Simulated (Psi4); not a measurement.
# CCSD(T)/def2-SVP (core potential, sweep point 8) run of GeTe (SMILES [Ge][Te])

Wanted: a single-point energy of GeTe. 

The results are computed with Psi4 1.11.

### Step 1. The system as given

The species is GeTe (2 atoms), typed as a singlet with charge 0. SMILES: `[Ge][Te]`. Geometry: the measured bond length.

Bond lengths: Ge1–Te2 2.340 Å.

### Step 2. A single-point energy at CCSD(T)/def2-SVP (core potential, sweep point 8)

Contents of gete.inp:

```
memory 1600 MB

molecule system {
  0 1
  Ge     0.000000     0.000000     0.000000
  Te     0.000000     0.000000     2.340165
  units angstrom
  symmetry c1
}

set basis def2-SVP
set scf_type pk
set num_frozen_docc 13
set level_shift 0.5

e = energy('ccsd(t)')
```

Launch:

```
psi4 -n 1 gete.inp gete.out
```

gete.out:

```text
Psi4 1.11 release

   => Loading Basis Set <=

    Name: DEF2-SVP
    Role: ORBITAL
    Keyword: BASIS

    !!!  WARNING: ECP capability is in beta. Please check occupations closely.  !!!

         ---------------------------------------------------------
                                   SCF
                              RHF Reference
                        1 Threads,   1525 MiB Core
         ---------------------------------------------------------

  ==> Geometry <==

    Molecular point group: c1
    Full point group: C_inf_v

    Geometry (in Angstrom), charge = 0, multiplicity = 1:

[... 92 lines left out ...]
   @RHF iter   2: -2341.74969457273573   -1.68693e+00   2.33035e-02 DIIS/ADIIS/SHIFT
[... 5 lines left out ...]
   @RHF iter   8: -2342.13136408606715   -3.61542e-05   1.09670e-05 DIIS
[... 5 lines left out ...]
   @RHF iter  14: -2342.13136517023122   -8.64020e-12   3.49331e-09 DIIS
[... 36 lines left out ...]
    Two-Electron Energy =                1192.3241771930897812
[... 100 lines left out ...]
	Frozen core energy     =  -2274.41209251139480
[... 34 lines left out ...]
    R_Convergence   =     1.0e-07
[... 61 lines left out ...]
    MP2 correlation energy                    =   -0.323148418728938
[... 6 lines left out ...]
      * CCSD total energy                     = -2342.458132469083012
[... 1 line left out ...]
            **************************
            *                        *
            *        CCTRIPLES       *
            *                        *
            **************************

    Wave function   =    CCSD_T
    Reference wfn   =      RHF

    Nuclear Rep. energy (wfn)                =  173.666428561473225
    SCF energy          (wfn)                = -2342.131365170231220
    Reference energy    (file100)            = -2342.131365170234403
    CCSD energy         (file100)            =   -0.326767298848532
    Total CCSD energy   (file100)            = -2342.458132469083012

    Number of ijk index combinations:              680
    Approx. words needed per explicit thread:          108000
    Number of threads for explicit ijk threading:    1

    MKL num_threads set to 1 for explicit threading.

    (T) energy                                =   -0.015630694589243
      * CCSD(T) total energy                  = -2342.473763163672174

    Psi4 run time: 0:00:03.94
```

It took 4.8 s on 1 thread of Intel Xeon 6975P-C (Granite Rapids), shared host; peak memory 0.24 GiB.

### Step 3. What came out

Level: CCSD(T)/def2-SVP (core potential, sweep point 8), 13 core orbitals frozen.

| quantity | value |
| --- | --- |
| total energy | -2342.47376 Eh |
| HOMO energy (Hartree–Fock orbitals) | -8.86 eV |
| LUMO energy (Hartree–Fock orbitals) | 0.21 eV |
| HOMO–LUMO gap (Hartree–Fock orbitals) | 9.06 eV |
| correlation energy (13 core orbitals frozen) | -342.4 mEh |
| (T) correction | -15.63 mEh |
| T1 diagnostic | 0.020 |

The T1 diagnostic of 0.020 is above the customary mark of 0.02, so a single reference may not serve. The triples make up 4.6 % of the correlation energy.
